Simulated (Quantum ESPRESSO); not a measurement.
A calculation with Quantum ESPRESSO 7.5 of Zn2WSe5 (native input, structure typed inline):

The input pw.in:

```
&CONTROL
  calculation = 'scf'
  prefix = 'pwscf'
  outdir = './tmp'
  pseudo_dir = './pseudo'
  tprnfor = .true.
  tstress = .true.
  disk_io = 'nowf'
/
&SYSTEM
  ibrav = 0
  nat = 8
  ntyp = 3
  ecutwfc = 55
  ecutrho = 440
  nbnd = 55
  occupations = 'smearing'
  smearing = 'fd'
  degauss = 0.00367493
/
&ELECTRONS
  conv_thr = 1.6d-09
  electron_maxstep = 120
  mixing_beta = 0.5
/
ATOMIC_SPECIES
Zn    65.3800 Zn_pbe_v1.uspp.F.UPF
W    183.8400 W_pbe_v1.2.uspp.F.UPF
Se    78.9710 Se_pbe_v1.uspp.F.UPF
CELL_PARAMETERS angstrom
   5.3028395500    0.0000000000    0.0000000000
  -2.6514197700    4.5923937600    0.0000000000
   0.0000000000    0.0000000000    8.8857592100
ATOMIC_POSITIONS crystal
Zn     0.0000000000    0.0000000000    0.1066366000
Zn     0.0000000000    0.0000000000    0.8933634000
W      0.0000000000    0.0000000000    0.5000000000
Se     0.5000000000    0.0000000000    0.5000000000
Se     0.0000000000    0.5000000000    0.5000000000
Se     0.5000000000    0.5000000000    0.5000000000
Se     0.0000000000    0.0000000000    0.6733489600
Se     0.0000000000    0.0000000000    0.3266510400
K_POINTS automatic
6 6 3 0 0 0
```

Potentials or basis: SSSP 1.3 efficiency PBE.

The run is started by

```bash
$ OMP_NUM_THREADS=1 pw.x -in pw.in > pw.out
```

The cell was built by a generator and needn't be a form met in nature.

Task: Write the same calculation in another form: ASE script, structure from a P1 CIF.

Result: As run:

File run.py:

```python
import numpy as np
from ase.calculators.espresso import Espresso, EspressoProfile
from ase.io import read

atoms = read('Zn2WSe5.cif')

input_data = {
    'control': {'calculation': 'scf', 'prefix': 'pwscf', 'outdir': './tmp', 'tprnfor': True, 'tstress': True, 'disk_io': 'nowf'},
    'system': {'ecutwfc': 55.0, 'ecutrho': 440.0, 'nbnd': 55, 'occupations': 'smearing', 'smearing': 'fd', 'degauss': 0.00367493},
    'electrons': {'conv_thr': 1.6e-09, 'electron_maxstep': 120, 'mixing_beta': 0.5},
}
pseudopotentials = {'Se': 'Se_pbe_v1.uspp.F.UPF', 'W': 'W_pbe_v1.2.uspp.F.UPF', 'Zn': 'Zn_pbe_v1.uspp.F.UPF'}
profile = EspressoProfile(command='pw.x', pseudo_dir='pseudo')
dft = Espresso(profile=profile, input_data=input_data, pseudopotentials=pseudopotentials, kpts=(6, 6, 3), koffset=(0, 0, 0))
atoms.calc = dft

print(f'energy {atoms.get_potential_energy():.8f} eV')
print('forces (eV/A)')
print(np.round(atoms.get_forces(), 6))
print('stress (eV/A^3, Voigt)')
print(np.round(atoms.get_stress(), 8))
print(f'Fermi level {dft.get_fermi_level():.4f} eV')
```

The input Zn2WSe5.cif:

```cif
data_Zn2WSe5
_cell_length_a 5.30283955
_cell_length_b 5.30283955
_cell_length_c 8.88575921
_cell_angle_alpha 90.00000000
_cell_angle_beta 90.00000000
_cell_angle_gamma 119.99999997
_space_group_name_H-M_alt 'P1'
_space_group_name_Hall 'P 1'
_space_group_IT_number 1
loop_
_space_group_symop_operation_xyz
'x,y,z'
loop_
_atom_site_label
_atom_site_type_symbol
_atom_site_symmetry_multiplicity
_atom_site_Wyckoff_symbol
_atom_site_fract_x
_atom_site_fract_y
_atom_site_fract_z
_atom_site_occupancy
Zn1 Zn 1 a 0.0000000000 0.0000000000 0.1066366000 1
Zn2 Zn 1 a 0.0000000000 0.0000000000 0.8933634000 1
W1 W 1 a 0.0000000000 0.0000000000 0.5000000000 1
Se1 Se 1 a 0.5000000000 0.0000000000 0.5000000000 1
Se2 Se 1 a 0.0000000000 0.5000000000 0.5000000000 1
Se3 Se 1 a 0.5000000000 0.5000000000 0.5000000000 1
Se4 Se 1 a 0.0000000000 0.0000000000 0.6733489600 1
Se5 Se 1 a 0.0000000000 0.0000000000 0.3266510400 1
```

Potentials or basis: SSSP 1.3 efficiency PBE.

Command:

```bash
$ OMP_NUM_THREADS=1 python run.py
```

Both were run:

|  | native input, structure typed inline | ASE script, structure from a P1 CIF |
| --- | --- | --- |
| Pressure | 87.0 GPa | 87.0 GPa |
| Largest force | 78.788 eV/Å | 78.788 eV/Å |
| Band gap on the k mesh | none (metal or under the smearing width) | none (metal or under the smearing width) |

Keys that steer only the numerical path or the files written may differ.

Caveat: the pressure on the cell as given is tens of GPa; forces of over 1 eV/Å show positions far from the minimum, so gaps and moduli don't describe the material at rest.

Time and hardware: two timed runs behind this (PBE single point; inputs of 8 atoms) took 4.9 min of wall time each, on one thread of Intel Xeon Platinum 8488C (Sapphire Rapids). The hosts were shared with other jobs.
